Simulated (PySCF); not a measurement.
# C₅H₅N₅Ni (+3): ligand-field states

Aim: compute the ligand-field states of C₅H₅N₅Ni (+3).

Programs: PySCF 2.14.0, with routines of our own; each step states its level. All values are computed. Atoms count from 0.

## Step 1: The system as given

16 atoms, charge 3, states of the metal's open shell are computed; geometry from: model geometry, bond lengths from ionic radii.

## Step 2: Ligand-field states: state-averaged CASSCF

Job settings and geometry (Å):

```
{"job": {"kind": "lf", "basis": {"metal": "x2c-TZVPall", "ligand": "x2c-SVPall"}, "nevpt": true}, "charge": 3, "metal": "Ni", "open_shell": "d7"}
Ni     0.000000     0.000000     0.000000
N      0.000000     0.000000     1.960000
C      0.000000     0.000000     3.110000
H      0.000000     0.000000     4.190000
N      1.930223     0.000000    -0.340350
C      3.062752     0.000000    -0.540046
H      4.126344     0.000000    -0.727586
N     -1.930223     0.000000    -0.340350
C     -3.062752     0.000000    -0.540046
H     -4.126344     0.000000    -0.727586
N      0.000000     1.930223    -0.340350
C      0.000000     3.062752    -0.540046
H      0.000000     4.126344    -0.727586
N     -0.000000    -1.930223    -0.340350
C     -0.000000    -3.062752    -0.540046
H     -0.000000    -4.126344    -0.727586
```

Method: state-averaged CASSCF of the metal d shell, SC-NEVPT2 on the averaged canonical orbitals, state-interaction spin-orbit coupling.

Run with:

```console
> OMP_NUM_THREADS=1 python lf_run.py task.json out
```

The driver reads the jobs from task.json and runs them one after another.

Output:

```text
basis functions 213, electrons 95, active (7e, 5o)
stage 1: DIIS on the effective Fock matrix, level shift 0.30
cycle   1  E = -1980.6455450804  dE = -1.981e+03  max|g| = 8.175e-01
cycle   2  E = -1981.6987862315  dE = -1.053e+00  max|g| = 3.199e-01
cycle   3  E = -1981.5196146071  dE =  1.792e-01  max|g| = 4.832e-01
cycle   4  E = -1981.9675946114  dE = -4.480e-01  max|g| = 2.399e-01
cycle   5  E = -1982.1300217214  dE = -1.624e-01  max|g| = 7.307e-02
cycle   6  E = -1982.1013094596  dE =  2.871e-02  max|g| = 8.417e-02
cycle   7  E = -1981.9342750797  dE =  1.670e-01  max|g| = 2.293e-01
cycle   8  E = -1981.4458542734  dE =  4.884e-01  max|g| = 5.884e-01
cycle   9  E = -1980.6578134300  dE =  7.880e-01  max|g| = 1.116e+00
cycle  10  E = -1979.8208444189  dE =  8.370e-01  max|g| = 1.563e+00
cycle  11  E = -1979.5214206754  dE =  2.994e-01  max|g| = 1.677e+00
cycle  12  E = -1979.5487456543  dE = -2.732e-02  max|g| = 1.660e+00
cycle  13  E = -1979.6296847902  dE = -8.094e-02  max|g| = 1.623e+00
cycle  14  E = -1979.7164001896  dE = -8.672e-02  max|g| = 1.583e+00
cycle  15  E = -1979.7668020402  dE = -5.040e-02  max|g| = 1.571e+00
stage 2: quasi-Newton rotations from the point of smallest gradient
cycle  17  E = -1982.1637872820  dE = -3.377e-02  max|g| = 4.138e-02
cycle  18  E = -1982.1663893558  dE = -2.602e-03  max|g| = 5.141e-02
cycle  19  E = -1982.1689621025  dE = -2.573e-03  max|g| = 1.314e-02
cycle  20  E = -1982.1690504078  dE = -8.831e-05  max|g| = 3.153e-03
cycle  21  E = -1982.1690736206  dE = -2.321e-05  max|g| = 1.231e-03
cycle  22  E = -1982.1690752462  dE = -1.626e-06  max|g| = 5.728e-04
cycle  23  E = -1982.1690757842  dE = -5.380e-07  max|g| = 2.165e-04
cycle  24  E = -1982.1690759555  dE = -1.714e-07  max|g| = 1.184e-04
cycle  25  E = -1982.1690759891  dE = -3.353e-08  max|g| = 5.572e-05
cycle  26  E = -1982.1690759960  dE = -6.891e-09  max|g| = 1.232e-05
cycle  27  E = -1982.1690759964  dE = -3.931e-10  max|g| = 2.023e-06
converged average energy = -1982.1690759964

 mult deg   label        CASSCF/cm-1   NEVPT2/cm-1
   2   1   2A1                 0.0           0.0
   4   2   4E              -8188.4        1762.5
   4   1   4A2             -8017.2        2209.6
   4   1   4B2             -3878.7        8662.4
   2   2   2E               6755.9       10897.5
   2   1   2B1              8739.5       13475.8
   4   2   4E               1692.8       16239.9
   2   1   2A2             11647.4       20166.4
   2   2   2E              13143.8       21477.5
   2   1   2B2             12832.4       21622.1
   2   2   2E              15917.3       23704.9
   2   1   2A2             17962.5       24859.6
   4   2   4E              16552.6       28210.0
   4   1   4B1             10326.0       29745.3
   2   1   2A1             18251.3       29876.0
   2   1   2A2             22107.2       32720.7
   2   1   2B2             23847.4       33952.2
   2   2   2E              23643.7       34181.7
   4   1   4A2             22357.8       35399.9
   2   1   2B1             25887.2       36911.8
   2   1   2B2             29587.0       39636.6
   2   2   2E              26916.4       39681.2
   2   2   2E              29807.8       41992.8
   2   1   2A1             29337.9       44082.2
   2   2   2E              32564.2       48156.9
   2   1   2B1             32842.6       48578.0
   2   1   2B2             40902.2       49515.2
   2   1   2A1             33509.4       49879.3
   2   1   2A2             33982.0       49962.9
   2   2   2E              43096.2       52802.5
   2   2   2E              45328.3       55428.7
   2   1   2B1             45903.8       55776.6
   2   1   2A2             45876.3       56663.3
   2   1   2B1             67550.9       71621.3
   2   1   2B2             69455.2       76248.4
   2   2   2E              71927.8       77971.9
   2   1   2A1             74432.0       80443.4

spin-orbit levels / cm-1
      0.00  x2  2A1 0.91 4A2 0.05 4E 0.03
   1366.99  x2  4E 0.71 4A2 0.28
   1771.33  x2  4E 0.69 4A2 0.30
   1840.64  x2  4E 0.98
   2285.61  x2  4E 0.97
   2837.78  x2  4A2 0.68 4E 0.31
   3190.20  x2  4A2 0.65 4E 0.26 2A1 0.08
   8855.63  x2  4B2 0.94 2E 0.05
   9006.32  x2  4B2 0.95 2E 0.03
  10915.04  x2  2E 0.94 4B2 0.03
  11572.51  x2  2E 0.93 4B2 0.05
  13840.47  x2  2B1 0.98
  16261.26  x2  4E 0.98
  16544.59  x2  4E 0.98
  16683.53  x2  4E 0.98
  16806.33  x2  4E 0.99
  20341.21  x2  2A2 0.88 2E 0.09
  21567.98  x2  2E 0.55 2B2 0.42
  21883.18  x2  2E 0.90 2A2 0.09
  22251.40  x2  2B2 0.53 2E 0.45
  23816.90  x2  2E 0.94 2B2 0.03
  24118.79  x2  2E 0.88 2A2 0.06
  25031.92  x2  2A2 0.87 2E 0.07 4E 0.05
  28243.63  x2  4E 0.99
  28466.20  x2  4E 0.97
  28659.39  x2  4E 0.97
  28988.02  x2  4E 0.94 2A2 0.06
  30074.94  x2  4B1 0.96
  30095.31  x2  4B1 0.97
  30270.28  x2  2A1 0.96
```

It took 29 s on 1 thread of Arm Neoverse V1, shared host; peak memory 0.59 GiB.

From this job:

| quantity | value |
| --- | --- |
| spin-orbit constant ζ | 681 cm⁻¹ |

Powder susceptibility:

| T (K) | χT (cm³ K/mol) | μ(eff) |
| --- | --- | --- |
| 2 | 0.507 | 2.01 |
| 5 | 0.508 | 2.02 |
| 10 | 0.509 | 2.02 |
| 20 | 0.511 | 2.02 |
| 30 | 0.513 | 2.03 |
| 50 | 0.518 | 2.04 |
| 75 | 0.524 | 2.05 |
| 100 | 0.529 | 2.06 |
| 150 | 0.541 | 2.08 |
| 200 | 0.553 | 2.10 |
| 250 | 0.565 | 2.13 |
| 300 | 0.580 | 2.15 |

## Step 3: Ligand-field states: state-averaged CASSCF (apical angle at 90°)

Job settings and geometry (Å):

```
{"job": {"kind": "lf", "basis": {"metal": "x2c-TZVPall", "ligand": "x2c-SVPall"}, "nevpt": true, "reuse": true}, "charge": 3, "metal": "Ni", "open_shell": "d7"}
Ni     0.000000     0.000000     0.000000
N      0.000000     0.000000     1.960000
C      0.000000     0.000000     3.110000
H      0.000000     0.000000     4.190000
N      1.960000     0.000000     0.000000
C      3.110000     0.000000     0.000000
H      4.190000     0.000000     0.000000
N     -1.960000     0.000000     0.000000
C     -3.110000     0.000000     0.000000
H     -4.190000     0.000000     0.000000
N      0.000000     1.960000     0.000000
C      0.000000     3.110000     0.000000
H      0.000000     4.190000     0.000000
N     -0.000000    -1.960000     0.000000
C     -0.000000    -3.110000     0.000000
H     -0.000000    -4.190000     0.000000
```

With the program's defaults for keys left out, this is: state-averaged CASSCF of the metal d shell, SC-NEVPT2 on the averaged canonical orbitals, state-interaction spin-orbit coupling.

Output:

```text
basis functions 213, electrons 95, active (7e, 5o)
start from the orbitals of the previous structure
stage 1: DIIS on the effective Fock matrix, level shift 0.30
cycle   1  E = -1971.8812074368  dE = -1.972e+03  max|g| = 2.289e+00
cycle   2  E = -1980.7626197209  dE = -8.881e+00  max|g| = 7.815e-01
cycle   3  E = -1981.7593745499  dE = -9.968e-01  max|g| = 6.583e-01
cycle   4  E = -1981.7261664300  dE =  3.321e-02  max|g| = 2.770e-01
cycle   5  E = -1981.9025936934  dE = -1.764e-01  max|g| = 2.142e-01
cycle   6  E = -1981.8593775005  dE =  4.322e-02  max|g| = 9.428e-02
cycle   7  E = -1981.9202382567  dE = -6.086e-02  max|g| = 2.584e-01
cycle   8  E = -1981.9685697932  dE = -4.833e-02  max|g| = 1.668e-01
cycle   9  E = -1982.0421664023  dE = -7.360e-02  max|g| = 1.256e-01
cycle  10  E = -1981.8779423835  dE =  1.642e-01  max|g| = 2.258e-01
cycle  11  E = -1981.5159740662  dE =  3.620e-01  max|g| = 5.192e-01
cycle  12  E = -1981.1605281482  dE =  3.554e-01  max|g| = 7.356e-01
cycle  13  E = -1980.8837592879  dE =  2.768e-01  max|g| = 7.924e-01
cycle  14  E = -1980.6668078369  dE =  2.170e-01  max|g| = 1.021e+00
cycle  15  E = -1980.4760373307  dE =  1.908e-01  max|g| = 1.072e+00
stage 2: quasi-Newton rotations from the point of smallest gradient
cycle  17  E = -1981.9346142491  dE = -7.524e-02  max|g| = 1.676e-01
cycle  18  E = -1981.9933267071  dE = -5.871e-02  max|g| = 1.551e-01
cycle  20  E = -1982.0620189737  dE = -6.869e-02  max|g| = 1.568e-01
cycle  21  E = -1982.1208341255  dE = -5.882e-02  max|g| = 1.068e-01
cycle  23  E = -1982.1437538050  dE = -2.292e-02  max|g| = 7.176e-02
cycle  24  E = -1982.1474279222  dE = -3.674e-03  max|g| = 4.181e-02
cycle  25  E = -1982.1499142225  dE = -2.486e-03  max|g| = 5.845e-03
cycle  26  E = -1982.1499402975  dE = -2.608e-05  max|g| = 1.463e-03
cycle  27  E = -1982.1499427796  dE = -2.482e-06  max|g| = 8.220e-04
cycle  28  E = -1982.1499436041  dE = -8.244e-07  max|g| = 2.700e-04
cycle  29  E = -1982.1499437461  dE = -1.420e-07  max|g| = 1.378e-04
cycle  30  E = -1982.1499437962  dE = -5.010e-08  max|g| = 8.679e-05
cycle  31  E = -1982.1499438056  dE = -9.372e-09  max|g| = 2.861e-05
cycle  32  E = -1982.1499438070  dE = -1.457e-09  max|g| = 1.165e-05
cycle  33  E = -1982.1499438072  dE = -2.094e-10  max|g| = 4.206e-06
converged average energy = -1982.1499438072

 mult deg   label        CASSCF/cm-1   NEVPT2/cm-1
   2   1   2A1                 0.0           0.0
   4   1   4A2             -7417.0        3061.2
   4   2   4E              -6704.3        4203.7
   2   1   2B1              8410.4       12301.7
   2   2   2E               8201.3       13870.1
   4   1   4B2              -732.5       14094.2
   4   2   4E               3666.2       19534.7
   2   1   2A2             12168.8       20922.5
   2   2   2E              14502.2       23694.3
   2   1   2B2             14372.3       24080.4
   2   1   2A2             18877.1       26034.0
   2   2   2E              17495.5       26398.3
   4   2   4E              18502.4       31478.9
   2   1   2A1             21328.3       35236.6
   4   1   4B1             14113.0       35759.9
   2   1   2B2             24928.9       36098.3
   2   2   2E              25443.8       37306.9
   2   1   2A2             24884.3       37774.8
   4   1   4A2             25145.0       39747.7
   2   1   2B1             28642.8       41570.7
   2   1   2B2             31726.6       41837.6
   2   2   2E              28870.6       43137.2
   2   2   2E              32278.0       45348.0
   2   1   2A1             30768.0       45843.5
   2   2   2E              34957.3       51702.3
   2   1   2B1             36366.3       54042.7
   2   1   2B2             43387.0       54380.9
   2   1   2A2             37464.5       55241.0
   2   2   2E              45065.4       55469.0
   2   1   2A1             37184.7       55957.3
   2   1   2B1             48318.7       59751.9
   2   2   2E              48147.5       60803.4
   2   1   2A2             48864.6       61726.4
   2   1   2B1             69871.6       75867.0
   2   1   2B2             72683.7       81867.6
   2   2   2E              74531.5       82494.3
   2   1   2A1             77461.9       85159.3

spin-orbit levels / cm-1
      0.00  x2  2A1 0.95 4A2 0.04
   2934.56  x2  4A2 0.71 4E 0.28
   3107.25  x2  4A2 0.89 4E 0.11
   4160.69  x2  4E 0.98
   4571.37  x2  4E 0.92 4A2 0.06
   4696.68  x2  4E 0.73 4A2 0.24
   4709.68  x2  4E 0.95 4A2 0.05
  12531.99  x2  2B1 0.93 2E 0.05
  13673.86  x2  2E 0.78 4B2 0.15 2B1 0.06
  13730.81  x2  4B2 0.50 2E 0.48
  14521.84  x2  4B2 0.83 2E 0.16
  14892.42  x2  2E 0.49 4B2 0.49
  19418.11  x2  4E 0.93 2A2 0.06
  19743.59  x2  4E 0.97
  19867.28  x2  4E 0.97
  19989.38  x2  4E 0.99
  21173.57  x2  2A2 0.90 4E 0.07
  23830.02  x2  2E 0.76 2B2 0.22
  23950.39  x2  2E 0.96
  24548.87  x2  2B2 0.74 2E 0.24
  26086.48  x2  2A2 0.87 2E 0.08
  26408.35  x2  2E 0.96
  26840.33  x2  2E 0.89 2A2 0.09
  31427.15  x2  4E 0.99
  31648.38  x2  4E 0.98
  31840.23  x2  4E 0.98
  32092.87  x2  4E 0.97
  35510.37  x2  2A1 0.99
  35746.31  x2  4B1 0.68 2B2 0.30
  35933.71  x2  4B1 0.95
```

Run time: 27 s. Hardware: 1 thread of Arm Neoverse V1, shared host; peak memory 0.6 GiB.

Key values:

| quantity | value |
| --- | --- |
| spin-orbit constant ζ | 682 cm⁻¹ |

Powder susceptibility:

| T (K) | χT (cm³ K/mol) | μ(eff) |
| --- | --- | --- |
| 2 | 0.469 | 1.94 |
| 20 | 0.472 | 1.94 |
| 100 | 0.485 | 1.97 |
| 300 | 0.517 | 2.03 |

## Step 4: Ligand-field states: state-averaged CASSCF (apical angle at 95°)

Job settings and geometry (Å):

```
{"job": {"kind": "lf", "basis": {"metal": "x2c-TZVPall", "ligand": "x2c-SVPall"}, "nevpt": true, "reuse": true}, "charge": 3, "metal": "Ni", "open_shell": "d7"}
Ni     0.000000     0.000000     0.000000
N      0.000000     0.000000     1.960000
C      0.000000     0.000000     3.110000
H      0.000000     0.000000     4.190000
N      1.952542     0.000000    -0.170825
C      3.098166     0.000000    -0.271054
H      4.174056     0.000000    -0.365183
N     -1.952542     0.000000    -0.170825
C     -3.098166     0.000000    -0.271054
H     -4.174056     0.000000    -0.365183
N      0.000000     1.952542    -0.170825
C      0.000000     3.098166    -0.271054
H      0.000000     4.174056    -0.365183
N     -0.000000    -1.952542    -0.170825
C     -0.000000    -3.098166    -0.271054
H     -0.000000    -4.174056    -0.365183
```

Method: state-averaged CASSCF of the metal d shell, SC-NEVPT2 on the averaged canonical orbitals, state-interaction spin-orbit coupling.

Output:

```text
basis functions 213, electrons 95, active (7e, 5o)
start from the orbitals of the previous structure
stage 1: DIIS on the effective Fock matrix, level shift 0.30
cycle   1  E = -1977.4055461855  dE = -1.977e+03  max|g| = 2.427e+00
cycle   2  E = -1981.7092507569  dE = -4.304e+00  max|g| = 6.440e-01
cycle   3  E = -1981.5788783880  dE =  1.304e-01  max|g| = 4.155e-01
cycle   4  E = -1981.7267957239  dE = -1.479e-01  max|g| = 3.206e-01
cycle   5  E = -1982.0170591837  dE = -2.903e-01  max|g| = 1.218e-01
cycle   6  E = -1982.0939810610  dE = -7.692e-02  max|g| = 9.198e-02
cycle   7  E = -1982.1138780902  dE = -1.990e-02  max|g| = 7.603e-02
cycle   8  E = -1982.1324370745  dE = -1.856e-02  max|g| = 1.357e-01
cycle   9  E = -1982.0294719158  dE =  1.030e-01  max|g| = 1.509e-01
cycle  10  E = -1981.8668415863  dE =  1.626e-01  max|g| = 2.796e-01
cycle  11  E = -1981.5876416978  dE =  2.792e-01  max|g| = 5.172e-01
cycle  12  E = -1981.2995888483  dE =  2.881e-01  max|g| = 7.679e-01
cycle  13  E = -1980.9740650975  dE =  3.255e-01  max|g| = 9.940e-01
cycle  14  E = -1980.4763120829  dE =  4.978e-01  max|g| = 1.279e+00
cycle  15  E = -1980.1105135134  dE =  3.658e-01  max|g| = 1.446e+00
stage 2: quasi-Newton rotations from the point of smallest gradient
cycle  17  E = -1982.1588035107  dE = -4.493e-02  max|g| = 4.240e-02
cycle  18  E = -1982.1614529167  dE = -2.649e-03  max|g| = 4.358e-02
cycle  19  E = -1982.1629488252  dE = -1.496e-03  max|g| = 1.463e-02
cycle  20  E = -1982.1631018821  dE = -1.531e-04  max|g| = 1.777e-03
cycle  21  E = -1982.1631153875  dE = -1.351e-05  max|g| = 3.655e-04
cycle  22  E = -1982.1631158132  dE = -4.258e-07  max|g| = 3.301e-04
cycle  23  E = -1982.1631159798  dE = -1.666e-07  max|g| = 5.924e-05
cycle  24  E = -1982.1631159895  dE = -9.659e-09  max|g| = 2.659e-05
cycle  25  E = -1982.1631159915  dE = -2.068e-09  max|g| = 1.145e-05
cycle  26  E = -1982.1631159918  dE = -2.794e-10  max|g| = 4.108e-06
converged average energy = -1982.1631159918

 mult deg   label        CASSCF/cm-1   NEVPT2/cm-1
   2   1   2A1                 0.0           0.0
   4   1   4A2             -7625.1        2709.0
   4   2   4E              -7228.3        3252.2
   4   1   4B2             -1934.5       11824.6
   2   2   2E               7642.2       12572.8
   2   1   2B1              8661.1       13008.6
   4   2   4E               2952.3       18163.4
   2   1   2A2             12014.5       20630.1
   2   2   2E              14068.4       22880.2
   2   1   2B2             13849.7       23116.3
   2   2   2E              16932.6       25336.0
   2   1   2A2             18632.0       25623.8
   4   2   4E              17809.3       30167.6
   2   1   2A1             20178.9       33038.2
   4   1   4B1             12685.5       33277.0
   2   1   2B2             24617.0       35335.9
   2   1   2A2             23804.4       35639.3
   2   2   2E              24814.5       36022.3
   4   1   4A2             24221.0       38140.2
   2   1   2B1             27618.3       39644.8
   2   1   2B2             30949.1       40859.2
   2   2   2E              28234.4       41807.3
   2   2   2E              31391.8       43969.4
   2   1   2A1             30302.6       45139.3
   2   2   2E              34096.4       50305.5
   2   1   2B1             35043.4       51784.4
   2   1   2B2             42534.8       52525.5
   2   1   2A2             36217.0       53189.1
   2   1   2A1             35785.7       53470.0
   2   2   2E              44434.4       54564.5
   2   1   2B1             47497.5       58212.8
   2   2   2E              47153.7       58664.8
   2   1   2A2             47817.8       59725.3
   2   1   2B1             69005.1       74089.5
   2   1   2B2             71504.3       79606.3
   2   2   2E              73633.4       80690.1
   2   1   2A1             76443.3       83383.5

spin-orbit levels / cm-1
      0.00  x2  2A1 0.94 4A2 0.05
   2396.73  x2  4A2 0.54 4E 0.44
   2679.00  x2  4A2 0.76 4E 0.24
   3252.21  x2  4E 0.98
   3686.56  x2  4E 0.92 4A2 0.06
   3844.47  x2  4E 0.82 4A2 0.18
   3998.74  x2  4E 0.55 4A2 0.40 2A1 0.04
  11805.05  x2  4B2 0.82 2E 0.17
  11912.66  x2  4B2 0.67 2E 0.29
  12655.16  x2  2E 0.62 4B2 0.32 2B1 0.05
  13325.03  x2  2E 0.81 4B2 0.17
  13377.91  x2  2B1 0.92 2E 0.07
  18108.74  x2  4E 0.97
  18404.16  x2  4E 0.98
  18535.65  x2  4E 0.97
  18656.64  x2  4E 0.99
  20840.40  x2  2A2 0.92 2E 0.03
  22979.62  x2  2E 0.64 2B2 0.33
  23176.33  x2  2E 0.95 2A2 0.04
  23649.85  x2  2B2 0.63 2E 0.35
  25381.44  x2  2E 0.95
  25522.75  x2  2A2 0.48 2E 0.46 4E 0.04
  25956.62  x2  2E 0.50 2A2 0.47
  30145.74  x2  4E 0.99
  30365.30  x2  4E 0.98
  30557.23  x2  4E 0.98
  30836.75  x2  4E 0.96 2A2 0.03
  33347.09  x2  2A1 0.97
  33494.00  x2  4B1 0.95 2B2 0.03
  33522.19  x2  4B1 0.96
```

Wall time 23 s (1 thread of Arm Neoverse V1, shared host); peak memory 0.59 GiB.

From this job:

| quantity | value |
| --- | --- |
| spin-orbit constant ζ | 682 cm⁻¹ |

Powder susceptibility:

| T (K) | χT (cm³ K/mol) | μ(eff) |
| --- | --- | --- |
| 2 | 0.482 | 1.96 |
| 20 | 0.485 | 1.97 |
| 100 | 0.499 | 2.00 |
| 300 | 0.535 | 2.07 |

(Continued in part 2 of 2.)
